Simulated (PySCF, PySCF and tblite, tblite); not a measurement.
# C8H8O: conformers and averaged spectra, part 3 of 4

PySCF and tblite. Atoms count from 0.

### Step 6. Shieldings, conformer 3: PBE0/pcSseg-1

Job settings and geometry (Å):

```
{"job": {"xc": "PBE0", "basis": "pcSseg-1", "kind": "nmr", "pop": false}, "charge": 0, "multiplicity": 1}
C      2.312031     1.167354     2.472128
C      1.704866     0.576005     1.614469
C      1.064259    -0.131680     0.629226
C      0.042868    -0.351599    -0.187715
C     -1.245080     0.017232    -0.668589
C     -1.786087    -0.621317    -1.709516
C     -1.921007     1.141426     0.059773
C      1.194550    -1.277014    -0.343676
O      2.008686    -1.151813    -1.477079
H      2.813718     1.701047     3.222155
H     -1.261698    -1.418477    -2.207256
H     -2.754700    -0.354330    -2.095674
H     -1.286878     2.026565     0.051266
H     -2.875006     1.380961    -0.401788
H     -2.088339     0.865510     1.100268
H      1.137191    -2.302423     0.027029
H      2.933628    -1.255418    -1.225892
```

The log of the run:

```text
coarse grid: 14736 points
cycle   1  E = -384.0571900976  dE =  1.591e+00  |g| = 6.861e-01  |ddm| = 4.138e+00
cycle   2  E = -384.0027252412  dE =  5.446e-02  |g| = 8.984e-01  |ddm| = 2.664e+00
cycle   3  E = -384.1496827051  dE = -1.470e-01  |g| = 1.188e-01  |ddm| = 1.920e+00
cycle   4  E = -384.1522906196  dE = -2.608e-03  |g| = 5.322e-02  |ddm| = 2.182e-01
cycle   5  E = -384.1528356148  dE = -5.450e-04  |g| = 2.930e-02  |ddm| = 8.248e-02
cycle   6  E = -384.1530364127  dE = -2.008e-04  |g| = 5.163e-03  |ddm| = 3.136e-02
cycle   7  E = -384.1530417023  dE = -5.290e-06  |g| = 2.548e-03  |ddm| = 6.802e-03
final grid: 143848 points
cycle   8  E = -384.2191321903  dE = -3.401e-05  |g| = 9.449e-03  |ddm| = 8.443e-02
cycle   9  E = -384.2191120750  dE =  2.012e-05  |g| = 1.346e-02  |ddm| = 3.066e-02
cycle  10  E = -384.2191513507  dE = -3.928e-05  |g| = 2.206e-03  |ddm| = 1.887e-02
cycle  11  E = -384.2191525994  dE = -1.249e-06  |g| = 5.660e-04  |ddm| = 2.269e-03
cycle  12  E = -384.2191526683  dE = -6.889e-08  |g| = 1.863e-04  |ddm| = 7.370e-04
cycle  13  E = -384.2191526750  dE = -6.706e-09  |g| = 8.145e-05  |ddm| = 2.452e-04
cycle  14  E = -384.2191526768  dE = -1.807e-09  |g| = 1.563e-05  |ddm| = 1.153e-04
cycle  15  E = -384.2191526769  dE = -4.638e-11  |g| = 7.092e-06  |ddm| = 2.620e-05
converged SCF energy = -384.2191526769

GIAO shielding tensors (ppm)
atom      isotropic    diamagn.    paramagn.     s11        s22        s33       span
  0 C       77.495     263.250    -185.755     33.428     38.042    161.015    127.587
  1 C      109.581     243.790    -134.209      7.163     17.486    304.096    296.933
  2 C       67.853     254.501    -186.648    -34.650     60.978    177.231    211.881
  3 C       47.068     253.268    -206.200    -73.885     59.013    156.077    229.962
  4 C       46.740     260.189    -213.449    -69.337     45.159    164.398    233.735
  5 C       54.552     251.842    -197.290    -49.902     63.976    149.582    199.484
  6 C      163.119     245.573     -82.454    148.584    154.400    186.372     37.788
  7 C      131.193     247.131    -115.938     84.806     98.528    210.244    125.438
  8 O      264.706     385.945    -121.240    234.237    246.651    313.228     78.991
  9 H       27.592      34.823      -7.231     24.548     24.982     33.245      8.697
 10 H       25.776      31.196      -5.420     23.041     23.992     30.294      7.253
 11 H       25.713      29.431      -3.718     22.851     24.833     29.455      6.604
 12 H       29.270      29.053       0.217     25.145     28.771     33.894      8.749
 13 H       29.757      28.593       1.164     25.481     28.434     35.355      9.874
 14 H       29.459      28.779       0.680     25.763     28.394     34.219      8.457
 15 H       27.160      30.897      -3.736     21.354     26.592     33.535     12.181
 16 H       30.103      30.405      -0.301     22.028     26.914     41.367     19.339
```

It took 28 s on 1 thread of Arm Neoverse V1, shared host.

This run: HOMO -6.62 eV, LUMO -1.71 eV; dipole 1.07 D.

### Step 7. Shieldings, conformer 4: PBE0/pcSseg-1

Job settings and geometry (Å):

```
{"job": {"xc": "PBE0", "basis": "pcSseg-1", "kind": "nmr", "pop": false}, "charge": 0, "multiplicity": 1}
C      3.540922     1.539470    -0.417277
C      2.550849     0.894472    -0.179607
C      1.444581     0.133949     0.104375
C      0.132909    -0.062910     0.134739
C     -1.194450     0.391700    -0.118295
C     -1.417583     1.629768    -0.568164
C     -2.293771    -0.594933     0.150838
C      0.973353    -1.197322     0.613657
O      1.179547    -2.329124    -0.189717
H      4.393185     2.111168    -0.632223
H     -0.605082     2.310361    -0.754234
H     -2.413771     1.989691    -0.759065
H     -3.267967    -0.127956     0.034626
H     -2.225368    -1.431710    -0.544644
H     -2.208460    -0.990823     1.162183
H      1.044619    -1.422552     1.679657
H      0.359489    -2.831217    -0.257906
```

The log of the run:

```text
coarse grid: 14736 points
cycle   1  E = -384.0506114998  dE =  1.591e+00  |g| = 6.919e-01  |ddm| = 4.146e+00
cycle   2  E = -383.9959808256  dE =  5.463e-02  |g| = 9.044e-01  |ddm| = 1.933e+00
cycle   3  E = -384.1450777969  dE = -1.491e-01  |g| = 1.176e-01  |ddm| = 1.316e+00
cycle   4  E = -384.1476897583  dE = -2.612e-03  |g| = 4.747e-02  |ddm| = 1.965e-01
cycle   5  E = -384.1481140763  dE = -4.243e-04  |g| = 2.704e-02  |ddm| = 6.997e-02
cycle   6  E = -384.1482995394  dE = -1.855e-04  |g| = 4.691e-03  |ddm| = 3.005e-02
cycle   7  E = -384.1483033192  dE = -3.780e-06  |g| = 2.737e-03  |ddm| = 5.820e-03
final grid: 143848 points
cycle   8  E = -384.2143867483  dE = -3.275e-05  |g| = 1.080e-02  |ddm| = 8.739e-02
cycle   9  E = -384.2143445413  dE =  4.221e-05  |g| = 1.747e-02  |ddm| = 2.896e-02
cycle  10  E = -384.2144105316  dE = -6.599e-05  |g| = 3.296e-03  |ddm| = 1.888e-02
cycle  11  E = -384.2144131828  dE = -2.651e-06  |g| = 6.082e-04  |ddm| = 3.707e-03
cycle  12  E = -384.2144132522  dE = -6.940e-08  |g| = 1.957e-04  |ddm| = 7.295e-04
cycle  13  E = -384.2144132588  dE = -6.617e-09  |g| = 1.076e-04  |ddm| = 2.559e-04
cycle  14  E = -384.2144132617  dE = -2.957e-09  |g| = 1.609e-05  |ddm| = 1.288e-04
cycle  15  E = -384.2144132618  dE = -6.264e-11  |g| = 6.162e-06  |ddm| = 2.624e-05
converged SCF energy = -384.2144132618

GIAO shielding tensors (ppm)
atom      isotropic    diamagn.    paramagn.     s11        s22        s33       span
  0 C       76.564     262.138    -185.574     33.098     35.522    161.073    127.975
  1 C      109.124     244.913    -135.789      7.736     15.923    303.713    295.978
  2 C       70.115     251.681    -181.565    -36.764     69.906    177.204    213.969
  3 C       46.440     255.580    -209.140    -73.880     56.205    156.995    230.875
  4 C       48.231     260.540    -212.309    -66.540     48.631    162.602    229.143
  5 C       53.673     252.963    -199.290    -51.619     62.163    150.476    202.095
  6 C      162.685     246.182     -83.497    146.327    155.156    186.574     40.247
  7 C      132.287     246.173    -113.885     89.648     95.413    211.801    122.153
  8 O      264.077     388.539    -124.461    232.045    235.894    324.293     92.249
  9 H       27.581      34.484      -6.903     24.577     24.871     33.296      8.719
 10 H       25.531      32.019      -6.489     22.883     23.819     29.891      7.008
 11 H       25.873      29.961      -4.089     23.190     24.897     29.531      6.341
 12 H       29.677      28.674       1.002     25.584     28.495     34.951      9.367
 13 H       29.571      29.295       0.276     25.894     28.317     34.502      8.608
 14 H       29.517      29.105       0.412     25.475     28.365     34.712      9.237
 15 H       27.153      30.437      -3.284     21.664     26.393     33.403     11.740
 16 H       30.433      32.541      -2.108     22.026     27.884     41.389     19.363
```

It took 26 s on 1 thread of Arm Neoverse V1, shared host.

In short: HOMO -6.61 eV, LUMO -1.81 eV; dipole 2.42 D.

### Step 8. Averages: properties at PBE0/pcSseg-1

Job settings and geometry (Å):

```
{"job": {"study": "conf", "smiles": "C#CC1=C(C(=C)C)[C@H]1O", "search": {"seed": 6059, "n_embed": 90, "ff_keep": 18, "window": 2.5, "nmax": 10, "temps": [100, 150, 200, 298.15, 400], "t_ref": 298.15, "order": 0.0005, "w0": 100.0}, "level": {"nmr": {"xc": "PBE0", "basis": "pcSseg-1"}}, "kind": "conf"}, "charge": 0, "multiplicity": 1}
C      3.092929     1.699728    -1.039385
C      2.247513     0.995320    -0.546276
C      1.325916     0.156841     0.028436
C      0.071872    -0.240865     0.229757
C     -1.318975    -0.055338    -0.020320
C     -2.212534    -0.936601     0.438142
C     -1.688467     1.163373    -0.813885
C      1.122078    -1.077705     0.864526
O      1.455617    -2.353631     0.392392
H      3.812158     2.327621    -1.472386
H     -1.907524    -1.800619     1.003436
H     -3.266950    -0.818691     0.257923
H     -1.195040     1.142819    -1.784795
H     -2.763549     1.217202    -0.961848
H     -1.354754     2.060956    -0.294960
H      1.302876    -1.061546     1.933761
H      1.269836    -2.406832    -0.551828
```

The log of the run:

```text
conformer  sym    E(xTB)   E(DFT)   G(298.15 K)  weight  dipole/D
    1     C1      0.000    0.000    0.000   0.7380    2.308
    2     C1      0.424    1.596    1.573   0.0519    2.064
    3     C1      0.926    0.929    0.752   0.2076    1.072
    4     C1      2.200    3.862    3.369   0.0025    2.423

mean shielding (ppm) by class
class atoms           100 K      150 K      200 K   298.15 K      400 K
  0 C  0             75.768     75.848     75.927     76.021     76.057
  1 C  1            109.595    109.594    109.591    109.584    109.575
  2 C  2             64.059     64.256     64.492     64.893     65.197
  3 C  3             41.302     41.592     41.924     42.447     42.796
  4 C  4             46.627     46.637     46.653     46.695     46.744
  5 C  5             55.408     55.361     55.302     55.193     55.102
  6 C  6            163.161    163.156    163.146    163.118    163.089
  7 C  7            129.947    130.011    130.086     130.21    130.304
  8 O  8            250.248    250.946    251.704    252.784    253.425
  9 H  9             27.472     27.478     27.483      27.49     27.494
 10 H  10             25.82     25.816     25.811     25.797     25.784
 11 H  11            25.765     25.763     25.762     25.762     25.766
 12 H  12,13,14      29.526     29.524     29.522     29.519     29.516
 13 H  15            27.491     27.475     27.456     27.429     27.411
 14 H  16            31.874     31.786     31.685      31.53     31.429
```

It took 2.1 min on 1 thread of Arm Neoverse V1, shared host. This counts the runs that the step sums up.

The search (ETKDG and KDG, MMFF94s, GFN2-xTB) embedded 90 structures, kept 10 distinct ones after the force field and 4 after xTB; 4 were carried on (window 2.5 kcal/mol at the search's own energies). Energies: PBE0/pcSseg-1 with D3(BJ).

Conformer by conformer (298 K):

```csv
no.,group,mirror pair,ΔE xTB,ΔE DFT,ΔG,weight (%),μ (D),C7–C3–C4–C6 (°),C2–C7–O8–H16 (°),"A, B, C (GHz)"
1,C1,no,0.00,0.00,0.00,73.8,2.31,179,-36,"2.14, 1.24, 0.82"
2,C1,no,0.42,1.60,1.57,5.2,2.06,4,-32,"2.27, 1.18, 0.81"
3,C1,no,0.93,0.93,0.75,20.8,1.07,178,78,"2.17, 1.23, 0.82"
4,C1,no,2.20,3.86,3.37,0.2,2.42,-1,-131,"2.29, 1.18, 0.81"
```

Energies in kcal/mol. ΔG holds xTB vibrations and rotation, symmetry numbers and mirror pairs.

Weights (%) by temperature:

```csv
no.,100 K,150 K,200 K,298 K,400 K
1,98.1,92.7,86.0,73.8,64.3
3,1.9,6.8,12.4,20.8,25.7
2,0.0,0.5,1.6,5.2,8.9
4,0.0,0.0,0.0,0.2,1.0
```

How the weights hang on the way they are made:

```csv
scheme,1,3,2,4,mean μ (D)
DFT free energy,74,21,5,0,2.04
"DFT energy, symmetry counted",78,16,5,0,2.09
DFT energy alone,78,16,5,0,2.09
"xTB energy, symmetry counted",58,12,28,1,2.09
xTB free energy,54,15,27,3,2.06
lowest conformer only,100,0,0,0,2.31
equal weights,25,25,25,25,1.97
conformers found from three starts alone,100,0,0,0,2.31
```

Shifts against references run at the same level (17O H2O 336.1, 1H TMS 31.72, 13C TMS 186.9 ppm of shielding), by class of atoms, at 298 K:

```csv
atoms,environment,no. 1,no. 3,no. 2,average
C3,fully substituted alkene carbon,145.7,139.9,145.3,144.5
C4,fully substituted alkene carbon,140.3,140.2,139.5,140.2
C5,terminal =CH2 carbon,131.5,132.4,132.4,131.7
C2,fully substituted alkene carbon,122.9,119.1,121.2,122.0
C0,terminal alkyne carbon,111.2,109.4,112.8,110.9
C1,alkyne carbon,77.3,77.3,77.5,77.3
C7,three-membered-ring carbon,57.0,55.7,56.7,56.7
C6,allylic methyl carbon,23.8,23.8,24.4,23.8
H11,hydrogen on a terminal =CH2 carbon,5.95,6.00,5.81,5.95
H10,hydrogen on a terminal =CH2 carbon,5.90,5.94,6.15,5.92
H15,hydrogen on a three-membered-ring carbon,4.22,4.56,4.18,4.29
H9,hydrogen on a terminal alkyne carbon,4.25,4.12,4.35,4.23
"H12, H13, H14",hydrogen on an allylic methyl carbon,2.19,2.22,2.22,2.20
H16,hydrogen on an alcohol oxygen,-0.19,1.61,-0.19,0.19
O8,alcohol oxygen,86.1,71.4,91.5,83.3
```

Effective distances for nuclear Overhauser effects, ⟨r⁻⁶⟩^(−1/6) over all pairs of two classes (Å): H10···H11 1.84; H15···H16 2.70; H11···H12 2.82; H10···H15 3.44; H10···H16 3.71; H10···H12 3.94; H12···H15 4.80; H12···H16 4.88.

### Step 9. Shieldings, conformer 1: HF/cc-pVDZ

Job settings and geometry (Å):

```
{"job": {"xc": "HF", "basis": "cc-pVDZ", "kind": "nmr", "pop": false}, "charge": 0, "multiplicity": 1}
C      3.078223     1.713009    -1.046688
C      2.248842     0.989935    -0.547998
C      1.335547     0.138594     0.042032
C      0.079890    -0.259088     0.247788
C     -1.314913    -0.063797    -0.011756
C     -2.232195    -0.927174     0.439844
C     -1.675753     1.158347    -0.815815
C      1.133964    -1.090140     0.881149
O      1.457857    -2.354158     0.377418
H      3.792408     2.353154    -1.490620
H     -1.955222    -1.799928     1.014951
H     -3.287561    -0.795324     0.246430
H     -1.180909     1.127505    -1.788077
H     -2.752728     1.219396    -0.969487
H     -1.341595     2.059007    -0.297919
H      1.313628    -1.068555     1.954594
H      1.293519    -2.388753    -0.573158
```

The log of the run:

```text
final grid: 143848 points
cycle   1  E = -382.1770622932  dE =  2.585e+00  |g| = 6.686e-01  |ddm| = 7.539e+00
cycle   2  E = -382.2913750202  dE = -1.143e-01  |g| = 3.381e-01  |ddm| = 1.650e+00
cycle   3  E = -382.3156312897  dE = -2.426e-02  |g| = 1.013e-01  |ddm| = 6.208e-01
cycle   4  E = -382.3187605882  dE = -3.129e-03  |g| = 2.721e-02  |ddm| = 2.841e-01
cycle   5  E = -382.3189686441  dE = -2.081e-04  |g| = 8.153e-03  |ddm| = 5.951e-02
cycle   6  E = -382.3189924991  dE = -2.385e-05  |g| = 2.579e-03  |ddm| = 2.008e-02
cycle   7  E = -382.3189957506  dE = -3.252e-06  |g| = 9.608e-04  |ddm| = 7.800e-03
cycle   8  E = -382.3189964388  dE = -6.882e-07  |g| = 4.773e-04  |ddm| = 3.207e-03
cycle   9  E = -382.3189966131  dE = -1.743e-07  |g| = 1.995e-04  |ddm| = 1.536e-03
cycle  10  E = -382.3189966703  dE = -5.720e-08  |g| = 9.612e-05  |ddm| = 9.595e-04
cycle  11  E = -382.3189966849  dE = -1.461e-08  |g| = 3.964e-05  |ddm| = 5.312e-04
cycle  12  E = -382.3189966875  dE = -2.610e-09  |g| = 1.637e-05  |ddm| = 2.276e-04
cycle  13  E = -382.3189966879  dE = -4.331e-10  |g| = 8.084e-06  |ddm| = 7.811e-05
converged SCF energy = -382.3189966879

GIAO shielding tensors (ppm)
atom      isotropic    diamagn.    paramagn.     s11        s22        s33       span
  0 C       98.223     274.211    -175.988     63.112     65.544    166.013    102.901
  1 C      146.729     239.008     -92.279     42.830     53.130    344.226    301.396
  2 C       80.030     258.967    -178.938    -48.332     83.625    204.796    253.129
  3 C       61.166     255.309    -194.144    -72.860     68.846    187.510    260.370
  4 C       69.542     255.944    -186.402    -54.495     79.432    183.691    238.186
  5 C       77.466     253.638    -176.172    -34.466     96.381    170.482    204.948
  6 C      182.436     243.533     -61.097    167.483    178.365    201.461     33.978
  7 C      160.679     247.460     -86.781    121.293    130.499    230.246    108.953
  8 O      277.344     385.885    -108.541    188.411    290.696    352.924    164.513
  9 H       27.590      35.134      -7.544     24.553     24.905     33.312      8.758
 10 H       26.440      32.557      -6.117     23.723     24.226     31.371      7.649
 11 H       26.322      30.174      -3.852     23.581     24.845     30.540      6.959
 12 H       29.900      30.217      -0.317     25.712     29.245     34.743      9.031
 13 H       30.203      29.075       1.129     25.620     29.045     35.944     10.324
 14 H       30.004      29.902       0.102     26.033     29.014     34.965      8.932
 15 H       28.044      31.574      -3.530     22.790     26.450     34.890     12.100
 16 H       32.603      33.285      -0.681     26.128     28.959     42.724     16.596
```

Wall time 9.6 s (1 thread of Arm Neoverse V1, shared host).

In short: HOMO -8.55 eV, LUMO 2.02 eV; dipole 2.33 D.

### Step 10. Shieldings, conformer 2: HF/cc-pVDZ

Job settings and geometry (Å):

```
{"job": {"xc": "HF", "basis": "cc-pVDZ", "kind": "nmr", "pop": false}, "charge": 0, "multiplicity": 1}
C      2.665653     1.488744    -2.283439
C      2.029233     0.923447    -1.426231
C      1.338681     0.263106    -0.429087
C      0.201421    -0.010944     0.210936
C     -1.212357     0.193521     0.332262
C     -1.855207     1.078057    -0.439359
C     -1.914910    -0.633424     1.376264
C      1.403954    -0.738591     0.686580
O      1.580776    -2.099120     0.409611
H      3.208879     1.990161    -3.038786
H     -1.334981     1.666172    -1.182841
H     -2.919398     1.247174    -0.352480
H     -1.754597    -1.695430     1.183146
H     -1.511444    -0.408544     2.365131
H     -2.985705    -0.431850     1.379239
H      1.888217    -0.493995     1.630405
H      1.164785    -2.326453    -0.431262
```

The log of the run:

```text
final grid: 143848 points
cycle   1  E = -382.1744671696  dE =  2.586e+00  |g| = 6.691e-01  |ddm| = 7.581e+00
cycle   2  E = -382.2884331552  dE = -1.140e-01  |g| = 3.389e-01  |ddm| = 1.655e+00
cycle   3  E = -382.3128077534  dE = -2.437e-02  |g| = 1.001e-01  |ddm| = 6.091e-01
cycle   4  E = -382.3159183323  dE = -3.111e-03  |g| = 2.505e-02  |ddm| = 2.845e-01
cycle   5  E = -382.3161034481  dE = -1.851e-04  |g| = 7.858e-03  |ddm| = 5.593e-02
cycle   6  E = -382.3161268942  dE = -2.345e-05  |g| = 2.527e-03  |ddm| = 2.010e-02
cycle   7  E = -382.3161304797  dE = -3.585e-06  |g| = 1.051e-03  |ddm| = 8.099e-03
cycle   8  E = -382.3161313088  dE = -8.291e-07  |g| = 5.338e-04  |ddm| = 3.495e-03
cycle   9  E = -382.3161315364  dE = -2.276e-07  |g| = 2.242e-04  |ddm| = 1.762e-03
cycle  10  E = -382.3161316131  dE = -7.669e-08  |g| = 1.071e-04  |ddm| = 1.146e-03
cycle  11  E = -382.3161316315  dE = -1.841e-08  |g| = 4.478e-05  |ddm| = 5.936e-04
cycle  12  E = -382.3161316348  dE = -3.278e-09  |g| = 1.866e-05  |ddm| = 2.553e-04
cycle  13  E = -382.3161316353  dE = -5.423e-10  |g| = 9.143e-06  |ddm| = 8.607e-05
converged SCF energy = -382.3161316353

GIAO shielding tensors (ppm)
atom      isotropic    diamagn.    paramagn.     s11        s22        s33       span
  0 C       96.607     274.298    -177.691     62.560     64.457    162.804    100.244
  1 C      147.062     239.266     -92.204     42.714     52.586    345.885    303.171
  2 C       81.534     259.169    -177.635    -48.252     87.006    205.849    254.101
  3 C       61.207     255.150    -193.943    -76.060     72.063    187.618    263.678
  4 C       69.840     255.887    -186.047    -54.188     80.668    183.040    237.228
  5 C       75.997     254.527    -178.531    -38.238     94.915    171.313    209.550
  6 C      182.194     243.101     -60.907    166.691    178.810    201.081     34.390
  7 C      160.737     246.078     -85.341    121.569    130.727    229.915    108.346
  8 O      273.215     385.936    -112.721    183.660    290.345    345.639    161.979
  9 H       27.469      35.210      -7.740     24.575     24.809     33.025      8.450
 10 H       26.081      33.500      -7.419     23.530     23.893     30.818      7.288
 11 H       26.372      30.353      -3.981     23.785     24.888     30.443      6.658
 12 H       30.073      29.715       0.358     25.815     29.197     35.207      9.392
 13 H       30.021      29.131       0.890     26.056     28.353     35.655      9.598
 14 H       30.219      28.726       1.493     25.821     29.232     35.606      9.785
 15 H       28.075      31.210      -3.135     23.072     26.278     34.874     11.803
 16 H       32.615      33.212      -0.597     26.585     28.674     42.588     16.003
```

Wall time 9.6 s (1 thread of Arm Neoverse V1, shared host).

This run: HOMO -8.50 eV, LUMO 1.95 eV; dipole 2.20 D.

(Part 3 of 4 ends here.)
